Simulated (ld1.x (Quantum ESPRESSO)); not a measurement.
# Pseudopotential generation for Nb: PAW, LDA (PW92)

Task: generate the file, and judge it by its errors in other configurations, its logarithmic derivatives, its ghosts and its cutoff.

Program: ld1.x (Quantum ESPRESSO) 7.5. Reference atom: LDA (PW92), scalar-relativistic, spherical and spin-unpolarised. All values are calculated.

**1. The atom and the settings**

Typed settings, in words:

- element: niobium (Nb, Z = 41)
- type: PAW
- frozen core: [Ar] 3d10
- valence charge: 13
- reference configuration: 4s2 4p6 4d4 5s1 5p0
- partial waves: 4s (bound): rcut 1.50, rcutus 1.85 bohr; 5s (bound): rcut 1.50, rcutus 1.85 bohr; 4p (bound): rcut 1.85, rcutus 2.05 bohr; 5p (bound, empty): rcut 1.85, rcutus 2.05 bohr; 4d (bound): rcut 1.15, rcutus 1.60 bohr; 4d channel at 1.3 Ry: rcut 1.15, rcutus 1.60 bohr
- local potential: all-electron potential smoothed inside 1.20 bohr (lloc = -1)
- core correction: a·sin(br)/r model core, default radius (core density twice the valence density)
- augmentation charge: PSQ, inside the norm-conserving radii

**2. Generating the potential**

Contents of Nb.in:

```
 &input
   title='Nb', zed=41., rel=1, dft='PW', iswitch=3,
   config='[Kr] 4d4 5s1 5p0',
   nld=3, rlderiv=2.25, eminld=-6.0, emaxld=5.0, deld=0.02
 /
 &inputp
   pseudotype=3, lpaw=.true., tm=.true., lloc=-1, rcloc=1.20,
   nlcc=.true.,
   which_augfun='PSQ', rmatch_augfun_nc=.true.,
   file_pseudopw='Nb.UPF', file_wfcaegen='ae.wfc', file_wfcncgen='nc.wfc', file_beta='beta', file_chi='chi', file_wfcusgen='us.wfc'
 /
6
4S  1  0   2.00   0.00  1.50  1.85  0.0
5S  2  0   1.00   0.00  1.50  1.85  0.0
4P  2  1   6.00   0.00  1.85  2.05  0.0
5P  3  1   0.00   0.00  1.85  2.05  0.0
4D  3  2   4.00   0.00  1.15  1.60  0.0
4D  3  2   0.00   1.30  1.15  1.60  0.0
 &test
   configts(1)='4s2 4p6 4d4 5s1 5p0'
 /
```

Command:

```sh
$ ld1.x < Nb.in > Nb.out
```

What the program wrote to Nb.out (without the banner and most projector matrices):

```text
     Program LD1 v.7.5
     --------------------------- All-electron run ----------------------------

     Nb
     scalar relativistic calculation

     atomic number is 41.00
     dft =PW   lsd =0 sic =0 latt =0  beta=0.20 tr2=1.0E-14
     Exchange-correlation= PW
                           (   1   4   0   0   0   0   0)
     mesh =1227 r(mesh) = 100.62774 a.u. xmin = -7.00 dx = 0.01250
     1 Ry =  13.60569312 eV, c = 137.03599908

     n l     nl                  e(Ry)          e(Ha)          e(eV)
     1 0     1S 1( 2.00)     -1380.4395      -690.2197    -18781.8356
     2 0     2S 1( 2.00)      -193.1360       -96.5680     -2627.7485
     2 1     2P 1( 6.00)      -172.5887       -86.2943     -2348.1887
     3 0     3S 1( 2.00)       -32.1809       -16.0905      -437.8437
     3 1     3P 1( 6.00)       -25.4651       -12.7326      -346.4706
     4 0     4S 1( 2.00)        -4.2970        -2.1485       -58.4637
     4 1     4P 1( 6.00)        -2.5439        -1.2719       -34.6115
     3 2     3D 1(10.00)       -14.4491        -7.2245      -196.5896
     4 2     4D 1( 4.00)        -0.2358        -0.1179        -3.2076
     5 0     5S 1( 1.00)        -0.3083        -0.1542        -4.1949
     5 1     5P 1( 0.00)        -0.0897        -0.0449        -1.2207

     final scf error:  2.6E-15 reached in  32 iterations

     Etot =   -7631.091569 Ry,   -3815.545785 Ha, -103826.290084 eV

     Ekin =    7854.867371 Ry,    3927.433686 Ha,  106870.914974 eV
     Encl =  -18393.086457 Ry,   -9196.543228 Ha, -250250.689916 eV
     Eh   =    3136.226939 Ry,    1568.113470 Ha,   42670.541300 eV
     Exc  =    -229.099423 Ry,    -114.549711 Ha,   -3117.056441 eV

     normalization and overlap integrals

     s(1S/1S) =  1.000000  <r> =   0.0361  <r2> =    0.0018  r(max) =   0.0235
     s(2S/2S) =  1.000000  <r> =   0.1582  <r2> =    0.0295  r(max) =   0.1335
     s(2P/2P) =  1.000000  <r> =   0.1378  <r2> =    0.0232  r(max) =   0.1066
     s(3S/3S) =  1.000000  <r> =   0.4441  <r2> =    0.2261  r(max) =   0.3961
     s(3P/3P) =  1.000000  <r> =   0.4465  <r2> =    0.2322  r(max) =   0.3912
     s(4S/4S) =  1.000000  <r> =   1.1576  <r2> =    1.5219  r(max) =   1.0242
     s(4P/4P) =  1.000000  <r> =   1.3025  <r2> =    1.9520  r(max) =   1.1179
     s(3D/3D) =  1.000000  <r> =   0.4333  <r2> =    0.2265  r(max) =   0.3325
     s(4D/4D) =  1.000000  <r> =   2.2161  <r2> =    6.2603  r(max) =   1.5090
     s(5S/5S) =  1.000000  <r> =   3.6832  <r2> =   15.5822  r(max) =   3.0387
     s(5P/5P) =  1.000000  <r> =   5.2701  <r2> =   32.5743  r(max) =   4.2056

     ------------------------ End of All-electron run ------------------------

     --------------------- Generating PAW atomic setup --------------------

      Generating local potential from pseudized AE potential:
      Matching radius rcloc =   1.2000

      Local pseudo, rcloc= 1.205 Estimated cut-off energy=    17.03 Ry

      Computing core charge for nlcc:

       r > 0.76 : true rho core
       r < 0.76 : rho core = a sin(br)/r    a=  23.73  b=   3.57

      Integrated core pseudo-charge :   6.43
      Wfc-us  4S rcutus= 1.843  Estimated cut-off energy=    16.06 Ry
      Wfc-us  5S rcutus= 1.843  Estimated cut-off energy=    32.36 Ry
      Wfc-us  4P rcutus= 2.037  Estimated cut-off energy=    20.42 Ry
      Wfc-us  5P rcutus= 2.037  Estimated cut-off energy=    37.63 Ry
      Wfc-us  4D rcutus= 1.586  Estimated cut-off energy=    44.25 Ry
      Wfc-us  4D rcutus= 1.586  Estimated cut-off energy=    48.20 Ry

     Required augmentation: PSQ   radius:    2.050000

     Q pseudized with Bessel functions
     Expected ecutrho=     282.0491 due to l1=  2   l2=  2

     Estimated PAW energy = -325.266601 Ryd

     The PAW screened D coefficients
    13.14220     6.06661     0.00000     0.00000     0.00000     0.00000
     6.06661     2.66379     0.00000     0.00000     0.00000     0.00000
     0.00000     0.00000     1.36902     1.15276     0.00000     0.00000
     0.00000     0.00000     1.15276     0.48559     0.00000     0.00000
     0.00000     0.00000     0.00000     0.00000     0.35485     0.34567
     0.00000     0.00000     0.00000     0.00000     0.34567     0.34734

     The PAW descreened D coefficients (US)
     2.49685    -0.68129     0.00000     0.00000     0.00000     0.00000
    -0.68129    -0.37455     0.00000     0.00000     0.00000     0.00000
     0.00000     0.00000     3.61072     0.11777     0.00000     0.00000
     0.00000     0.00000     0.11777    -0.61244     0.00000     0.00000
     0.00000     0.00000     0.00000     0.00000     0.53158     0.53981
     0.00000     0.00000     0.00000     0.00000     0.53981     0.55991

     ------------------- End of pseudopotential generation -------------------

     [... the all-electron block is printed once more ...]


     Computing logarithmic derivative in   2.23714
     Computing logarithmic derivative in   2.23714
     Computing the partial wave expansion
     R is outside the sphere for l=    0 j= 0.00
     R is outside the sphere for l=    0 j= 0.00
     R is outside the sphere for l=    1 j= 0.00
     R is outside the sphere for l=    1 j= 0.00
     R is outside the sphere for l=    2 j= 0.00
     R is outside the sphere for l=    2 j= 0.00

     ---------------------- Testing the pseudopotential ----------------------

     Nb
     scalar relativistic calculation

     atomic number is 41.00   valence charge is 13.00
     dft = SLA  PW   NOGX NOGC   lsd =0 sic =0 latt =0  beta=0.20 tr2=1.0E-14
     mesh =1227 r(mesh) = 100.62774 xmin = -7.00 dx = 0.01250

     n l     nl             e AE (Ry)        e PS (Ry)    De AE-PS (Ry)
     1 0     4S   1( 2.00)       -4.29700       -4.29699       -0.00001
     2 1     4P   1( 6.00)       -2.54390       -2.54389       -0.00000
     3 2     4D   1( 4.00)       -0.23575       -0.23574       -0.00001
     2 0     5S   1( 1.00)       -0.30832       -0.30832       -0.00000
     3 1     5P   1( 0.00)       -0.08972       -0.08972       -0.00000

     eps = 7.1E-15  iter =  7

     Etot =   -7631.091569 Ry,   -3815.545785 Ha, -103826.290084 eV
     Etotps =  -325.266588 Ry,    -162.633294 Ha,   -4425.477380 eV

     Ekin =     164.616818 Ry,      82.308409 Ha,    2239.725905 eV
     Encl =    -353.628708 Ry,    -176.814354 Ha,   -4811.363678 eV
     Ehrt =      92.844584 Ry,      46.422292 Ha,    1263.214918 eV
     Ecxc =    -229.099282 Ry,    -114.549641 Ha,   -3117.054525 eV
     (Ecc =     -14.027271 Ry,      -7.013636 Ha,    -190.850745 eV)

     ---------------------- End of pseudopotential test ----------------------
```

Run time: 3 s. Hardware: 1 thread of Neoverse-V1, shared host. This counts the later configuration tests of the new file too.

Partial waves on a coarse radial grid (AE all-electron, PS pseudo):

```csv
r (bohr),4s AE,4s PS,5p AE,5p PS
0.103,0.3726,0.2396,0.0625,0.0123
0.205,-0.1354,0.4668,-0.0469,0.0468
0.308,-0.5654,0.6766,-0.1077,0.0992
0.410,-0.4625,0.8569,-0.0824,0.1609
0.513,-0.0790,1.0049,-0.0138,0.2243
0.615,0.3413,1.1133,0.0603,0.2793
0.718,0.6872,1.1826,0.1218,0.3199
0.820,0.9168,1.2119,0.1622,0.3403
0.923,1.0404,1.2045,0.1817,0.3391
1.025,1.0773,1.1652,0.1827,0.3172
1.128,1.0528,1.0991,0.1688,0.2777
1.230,0.9893,1.0146,0.1442,0.2266
1.332,0.9038,0.9182,0.1120,0.1692
1.435,0.8074,0.8155,0.0745,0.1098
1.538,0.7096,0.7136,0.0344,0.0531
1.640,0.6166,0.6180,-0.0064,0.0016
1.743,0.5296,0.5298,-0.0474,-0.0450
1.845,0.4519,0.4519,-0.0871,-0.0868
1.948,0.3825,0.3825,-0.1256,-0.1256
2.050,0.3225,0.3225,-0.1618,-0.1618
2.153,0.2703,0.2703,-0.1962,-0.1962
2.255,0.2260,0.2260,-0.2279,-0.2279
2.358,0.1880,0.1880,-0.2576,-0.2576
2.460,0.1563,0.1563,-0.2847,-0.2847
2.562,0.1296,0.1296,-0.3094,-0.3094
2.665,0.1071,0.1071,-0.3322,-0.3322
```

[end of part 1 of 2]
